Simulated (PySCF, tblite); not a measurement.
# C8H7O2S−: tautomers, part 4 of 4

tblite 0.8.0 and PySCF 2.14.0. Atoms count from 0. Earlier steps stand in the parts before.

### 27 Tautomers: PBE0-D3(BJ)/ma-def2-SVP

This step combines the energies above: geometries from B3LYP/6-31G*, zero-point and thermal terms from GFN2-xTB.

What the job is given:

```
{"job": {"kind": "ta", "tautomers": ["C=CC=c1ccc(=C([O-])O)s1", "C=CC=C1C=CC(C(=O)[O-])S1"], "geom": {"xc": "B3LYP", "basis": "6-31G*", "grid": 1}, "level": {"xc": "PBE0", "basis": "ma-def2-SVP", "d3": "d3bj", "solvents": ["dimethylsulfoxide"]}}, "charge": -1, "multiplicity": 1}
C      3.322651     0.561543    -1.040407
C      2.316710     0.801609    -0.196572
C      1.638493    -0.233026     0.670948
C      0.145002    -0.295712     0.445486
C     -0.520294    -0.848333    -0.623274
C     -1.937348    -0.699371    -0.543837
C     -2.364538    -0.029847     0.574555
C     -3.789520     0.327962     1.030256
O     -4.689598    -0.051705     0.245603
O     -3.845995     0.949193     2.120949
S     -0.993126     0.426712     1.561360
H      3.740536    -0.436926    -1.160483
H      3.761027     1.347534    -1.651091
H      1.912922     1.811277    -0.114736
H      1.835552     0.000771     1.727473
H      2.094785    -1.214787     0.480778
H     -0.005503    -1.344932    -1.444058
H     -2.651885    -1.066131    -1.272559
```

Output (the driver's rows laid out field by field):

```text
tautomers, PBE0-D3(BJ)/ma-def2-SVP // B3LYP/6-31G*

row 1
  formula                 C8H7O2S
  charge                  -1
  multiplicity            1
  smiles                  C=CCc1ccc(C(=O)[O-])s1
  kept                    yes
  pieces                  1
  point_group             C1
  electronic              0.0
  enthalpy                0.0
  free_energy             0.0
  solution                dimethylsulfoxide 0.0
  share_gas               0.9936
  share_solution          dimethylsulfoxide 1.0

row 2
  formula                 C8H7O2S
  charge                  -1
  multiplicity            1
  smiles                  C=C/C=C1/C=C[C@@H](C(=O)[O-])S1
  kept                    yes
  pieces                  1
  point_group             C1
  electronic              26.46
  enthalpy                23.24
  free_energy             26.41
  solution                dimethylsulfoxide 47.95
  share_gas               2.346e-05
  share_solution          dimethylsulfoxide 3.977e-09

row 3
  formula                 C8H7O2S
  charge                  -1
  multiplicity            1
  smiles                  C=C/C=c1/cc/c(=C(/[O-])O)s1
  kept                    yes
  pieces                  1
  point_group             Cs
  electronic              11.94
  enthalpy                8.2
  free_energy             12.51
  solution                dimethylsulfoxide 68.48
  share_gas               0.006391
  share_solution          dimethylsulfoxide 1.007e-12
```

Wall time 5.5 min (1 thread of Intel Xeon at 2.50GHz, shared host); peak memory 0.98 GiB.

Energies above the first form (kJ/mol, gas phase, 298 K for the thermal columns):

```tsv
no.	tautomer	electronic	enthalpy	free energy
form 0	C=CCc1ccc(C(=O)[O-])s1	0.0	0.0	0.0
form 1	C=C/C=C1/C=C[C@@H](C(=O)[O-])S1	26.5	23.2	26.4
form 2	C=C/C=c1/cc/c(=C(/[O-])O)s1	11.9	8.2	12.5
```

Free energies in a continuum (kJ/mol, same sign): dimethylsulfoxide: form 0 0.0, form 1 48.0, form 2 68.5.

Shares at 298 K in the gas phase: 0: 99 %, 1: 0 %, 2: 1 %.

### 28 Single point (C₈H₇O₂S−): M06-2X/6-31G*

Geometry: B3LYP/6-31G*.

The job, as its differences from that of step 27:

```diff
@@ -1,2 +1,2 @@
-{"job": {"kind": "ta", "tautomers": ["C=CC=c1ccc(=C([O-])O)s1", "C=CC=C1C=CC(C(=O)[O-])S1"], "geom": {"xc": "B3LYP", "basis": "6-31G*", "grid": 1}, "level": {"xc": "PBE0", "basis": "ma-def2-SVP", "d3": "d3bj", "solvents": ["dimethylsulfoxide"]}}, "charge": -1, "multiplicity": 1}
+{"job": {"kind": "sp", "xc": "M06-2X", "basis": "6-31G*", "grid": 3}, "charge": -1, "multiplicity": 1}
 C      3.322651     0.561543    -1.040407
```

The program printed:

```text
coarse grid: 75424 points
cycle   1  E = -857.2423637164  dE =  2.258e+00  |g| = 1.053e+00  |ddm| = 4.460e+00
cycle   2  E = -857.1322815494  dE =  1.101e-01  |g| = 1.372e+00  |ddm| = 2.482e+00
cycle   3  E = -857.4839775488  dE = -3.517e-01  |g| = 9.684e-02  |ddm| = 1.480e+00
cycle   4  E = -857.4859478006  dE = -1.970e-03  |g| = 6.056e-02  |ddm| = 1.940e-01
cycle   5  E = -857.4868650588  dE = -9.173e-04  |g| = 2.122e-02  |ddm| = 7.487e-02
cycle   6  E = -857.4869716041  dE = -1.065e-04  |g| = 6.067e-03  |ddm| = 2.653e-02
cycle   7  E = -857.4869809802  dE = -9.376e-06  |g| = 3.110e-03  |ddm| = 1.009e-02
final grid: 228648 points
cycle   8  E = -857.4881370671  dE = -5.142e-06  |g| = 4.764e-03  |ddm| = 1.444e-02
cycle   9  E = -857.4881304507  dE =  6.616e-06  |g| = 7.449e-03  |ddm| = 1.152e-02
cycle  10  E = -857.4881422826  dE = -1.183e-05  |g| = 5.421e-04  |ddm| = 6.937e-03
cycle  11  E = -857.4881423498  dE = -6.718e-08  |g| = 1.797e-04  |ddm| = 6.685e-04
cycle  12  E = -857.4881423586  dE = -8.770e-09  |g| = 8.610e-05  |ddm| = 2.713e-04
converged SCF energy = -857.4881423586
```

Wall time 69 s (1 thread of Intel Xeon at 2.50GHz, shared host); peak memory 0.74 GiB.

### 29 Single point (C₈H₇O₂S−, C=C/C=C1/C=C[C@@H](C(=O)[O-])S1): M06-2X/6-31G*

Geometry: B3LYP/6-31G*.

What the job is given:

```
{"job": {"kind": "sp", "xc": "M06-2X", "basis": "6-31G*", "grid": 3}, "charge": -1, "multiplicity": 1}
C      3.994177    -0.297600     0.067293
C      2.705592     0.105798     0.082783
C      1.562583    -0.697392    -0.266904
C      0.256693    -0.293367    -0.239722
C     -0.876580    -1.134611    -0.597529
C     -2.081541    -0.533943    -0.536463
C     -2.109087     0.882354    -0.101393
C     -3.182179     1.207154     1.072927
O     -4.260459     0.608670     0.881685
O     -2.805739     2.033996     1.917800
S     -0.340913     1.297982     0.277980
H      4.804632     0.370914     0.343633
H      4.271760    -1.310507    -0.219782
H      2.493816     1.132778     0.384203
H      1.755720    -1.723595    -0.582864
H     -0.722005    -2.176991    -0.867859
H     -3.031394    -1.018718    -0.735035
H     -2.430890     1.534027    -0.925952
```

The program printed:

```text
coarse grid: 75424 points
cycle   1  E = -857.2384219351  dE =  2.181e+00  |g| = 1.049e+00  |ddm| = 4.472e+00
cycle   2  E = -857.0936035727  dE =  1.448e-01  |g| = 1.423e+00  |ddm| = 2.277e+00
cycle   3  E = -857.4704273905  dE = -3.768e-01  |g| = 1.205e-01  |ddm| = 1.366e+00
cycle   4  E = -857.4733409341  dE = -2.914e-03  |g| = 7.014e-02  |ddm| = 2.249e-01
cycle   5  E = -857.4745291630  dE = -1.188e-03  |g| = 2.377e-02  |ddm| = 9.225e-02
cycle   6  E = -857.4746652942  dE = -1.361e-04  |g| = 6.112e-03  |ddm| = 2.823e-02
cycle   7  E = -857.4746739472  dE = -8.653e-06  |g| = 2.939e-03  |ddm| = 9.221e-03
final grid: 228648 points
cycle   8  E = -857.4758597462  dE = -5.475e-06  |g| = 4.490e-03  |ddm| = 1.516e-02
cycle   9  E = -857.4758548785  dE =  4.868e-06  |g| = 6.641e-03  |ddm| = 9.910e-03
cycle  10  E = -857.4758644387  dE = -9.560e-06  |g| = 4.664e-04  |ddm| = 5.932e-03
cycle  11  E = -857.4758644897  dE = -5.099e-08  |g| = 1.836e-04  |ddm| = 6.969e-04
cycle  12  E = -857.4758644981  dE = -8.394e-09  |g| = 9.220e-05  |ddm| = 2.905e-04
converged SCF energy = -857.4758644981
```

Run time: 66 s. Hardware: 1 thread of Intel Xeon at 2.50GHz, shared host; peak memory 0.7 GiB.

### 30 Single point (C8H7O2S−, C=C/C=c1/cc/c(=C(/[O-])O)s1): M06-2X/6-31G*

Geometry: B3LYP/6-31G*.

What the job is given:

```
{"job": {"kind": "sp", "xc": "M06-2X", "basis": "6-31G*", "grid": 3}, "charge": -1, "multiplicity": 1}
C     -4.133262    -0.270939     0.808080
C     -2.773334    -0.256282     0.831132
C     -1.887096     0.109475    -0.225818
C     -0.500681     0.117734    -0.179214
C      0.396041     0.478516    -1.233829
C      1.738469     0.391964    -0.906746
C      2.005785    -0.032501     0.401542
C      3.245153    -0.227913     1.055776
O      3.447910    -0.603875     2.217153
O      4.351303     0.052013     0.246811
S      0.468400    -0.334107     1.254030
H     -4.693745     0.016486    -0.080559
H     -4.713854    -0.570434     1.676420
H     -2.293995    -0.560028     1.765751
H     -2.334125     0.415103    -1.173522
H      0.022833     0.790941    -2.205397
H      2.545094     0.629634    -1.594551
H      5.091153    -0.135283     0.850493
```

The program printed:

```text
coarse grid: 75424 points
cycle   1  E = -857.2853726620  dE =  2.309e+00  |g| = 9.298e-01  |ddm| = 4.553e+00
cycle   2  E = -857.1778544894  dE =  1.075e-01  |g| = 1.248e+00  |ddm| = 1.886e+00
cycle   3  E = -857.4670071366  dE = -2.892e-01  |g| = 1.932e-01  |ddm| = 1.181e+00
cycle   4  E = -857.4744337045  dE = -7.427e-03  |g| = 6.857e-02  |ddm| = 2.343e-01
cycle   5  E = -857.4753818012  dE = -9.481e-04  |g| = 1.556e-02  |ddm| = 7.398e-02
cycle   6  E = -857.4754451620  dE = -6.336e-05  |g| = 4.397e-03  |ddm| = 2.104e-02
cycle   7  E = -857.4754504963  dE = -5.334e-06  |g| = 2.218e-03  |ddm| = 7.579e-03
final grid: 228648 points
cycle   8  E = -857.4764737633  dE = -5.760e-06  |g| = 2.946e-03  |ddm| = 1.306e-02
cycle   9  E = -857.4764717651  dE =  1.998e-06  |g| = 4.127e-03  |ddm| = 6.998e-03
cycle  10  E = -857.4764760908  dE = -4.326e-06  |g| = 4.022e-04  |ddm| = 4.378e-03
cycle  11  E = -857.4764761330  dE = -4.222e-08  |g| = 1.623e-04  |ddm| = 6.295e-04
cycle  12  E = -857.4764761399  dE = -6.865e-09  |g| = 6.732e-05  |ddm| = 2.676e-04
converged SCF energy = -857.4764761399
```

Run time: 65 s. Hardware: 1 thread of Intel Xeon at 2.50GHz, shared host; peak memory 0.75 GiB.

### 31 Tautomers: M06-2X/6-31G*

This step combines the energies above: geometries from B3LYP/6-31G*, zero-point and thermal terms from GFN2-xTB.

What the job is given:

```
{"job": {"kind": "ta", "tautomers": ["C=CC=c1ccc(=C([O-])O)s1", "C=CC=C1C=CC(C(=O)[O-])S1"], "geom": {"xc": "B3LYP", "basis": "6-31G*", "grid": 1}, "level": {"xc": "M06-2X", "basis": "6-31G*", "grid": 3}}, "charge": -1, "multiplicity": 1}
C      3.322651     0.561543    -1.040407
C      2.316710     0.801609    -0.196572
C      1.638493    -0.233026     0.670948
C      0.145002    -0.295712     0.445486
C     -0.520294    -0.848333    -0.623274
C     -1.937348    -0.699371    -0.543837
C     -2.364538    -0.029847     0.574555
C     -3.789520     0.327962     1.030256
O     -4.689598    -0.051705     0.245603
O     -3.845995     0.949193     2.120949
S     -0.993126     0.426712     1.561360
H      3.740536    -0.436926    -1.160483
H      3.761027     1.347534    -1.651091
H      1.912922     1.811277    -0.114736
H      1.835552     0.000771     1.727473
H      2.094785    -1.214787     0.480778
H     -0.005503    -1.344932    -1.444058
H     -2.651885    -1.066131    -1.272559
```

Output (the driver's rows laid out field by field):

```text
tautomers, M06-2X/6-31G* // B3LYP/6-31G*

row 1
  formula                 C8H7O2S
  charge                  -1
  multiplicity            1
  smiles                  C=CCc1ccc(C(=O)[O-])s1
  kept                    yes
  pieces                  1
  point_group             C1
  electronic              0.0
  enthalpy                0.0
  free_energy             0.0
  share_gas               1.0

row 2
  formula                 C8H7O2S
  charge                  -1
  multiplicity            1
  smiles                  C=C/C=C1/C=C[C@@H](C(=O)[O-])S1
  kept                    yes
  pieces                  1
  point_group             C1
  electronic              32.24
  enthalpy                29.01
  free_energy             32.18
  share_gas               2.303e-06

row 3
  formula                 C8H7O2S
  charge                  -1
  multiplicity            1
  smiles                  C=C/C=c1/cc/c(=C(/[O-])O)s1
  kept                    yes
  pieces                  1
  point_group             Cs
  electronic              30.63
  enthalpy                26.89
  free_energy             31.2
  share_gas               3.42e-06
```

Wall time 3.3 min (1 thread of Intel Xeon at 2.50GHz, shared host); peak memory 0.75 GiB.

Energies above the first form (kJ/mol, gas phase, 298 K for the thermal columns):

```tsv
no.	tautomer	electronic	enthalpy	free energy
form 0	C=CCc1ccc(C(=O)[O-])s1	0.0	0.0	0.0
form 1	C=C/C=C1/C=C[C@@H](C(=O)[O-])S1	32.2	29.0	32.2
form 2	C=C/C=c1/cc/c(=C(/[O-])O)s1	30.6	26.9	31.2
```

Shares at 298 K in the gas phase: 0: 100 %, 1: 0 %, 2: 0 %.

### 32 What came out

The summary covers parts 1 to 4.

| quantity | value |
| --- | --- |
| strongest single infrared mode (GFN2-xTB) | 1770 cm⁻¹, 472 km/mol |
| zero-point energy (GFN2-xTB) | 79.0 kcal/mol |
| point group | C1 |
| rotational constants (main isotopes) | 2.86, 0.47, 0.42 GHz |
| ΔH above the first form, form 0 (M06-2X/ma-def2-SVP) | 0.0 kJ/mol |
| ΔH above the first form, form 1 (M06-2X/ma-def2-SVP) | 28.9 kJ/mol |
| ΔH above the first form, form 2 (M06-2X/ma-def2-SVP) | 14.4 kJ/mol |
| ΔH above the first form, form 0 (PBE0-D3(BJ)/ma-def2-SVP) | 0.0 kJ/mol |
| ΔH above the first form, form 1 (PBE0-D3(BJ)/ma-def2-SVP) | 23.2 kJ/mol |
| ΔH above the first form, form 0 (M06-2X/6-31G*) | 0.0 kJ/mol |
| ΔH above the first form, form 1 (M06-2X/6-31G*) | 29.0 kJ/mol |

What this shows: The lowest mode is slightly imaginary (10i cm⁻¹), a soft motion within the noise of the Hessian, so the minimum is not strictly shown. The strongest single mode, at 1770 cm⁻¹, moves mainly C7. GFN2-xTB is a fitted tight-binding method: band positions and strengths are rough. Its intensities can rank the bands wrongly. The optimisation took 3 steps and gained 0.100 eV; among the close pairs (by a distance rule), C6–S10 changed most, from 1.727 to 1.750 Å (B3LYP/6-31G*). At M06-2X/ma-def2-SVP the ΔH above the first form runs from 0.0 kJ/mol (form 0) to 28.9 kJ/mol (form 1). At PBE0-D3(BJ)/ma-def2-SVP the ΔH above the first form runs from 0.0 kJ/mol (form 0) to 23.2 kJ/mol (form 1). At M06-2X/6-31G* the ΔH above the first form runs from 0.0 kJ/mol (form 0) to 29.0 kJ/mol (form 1).
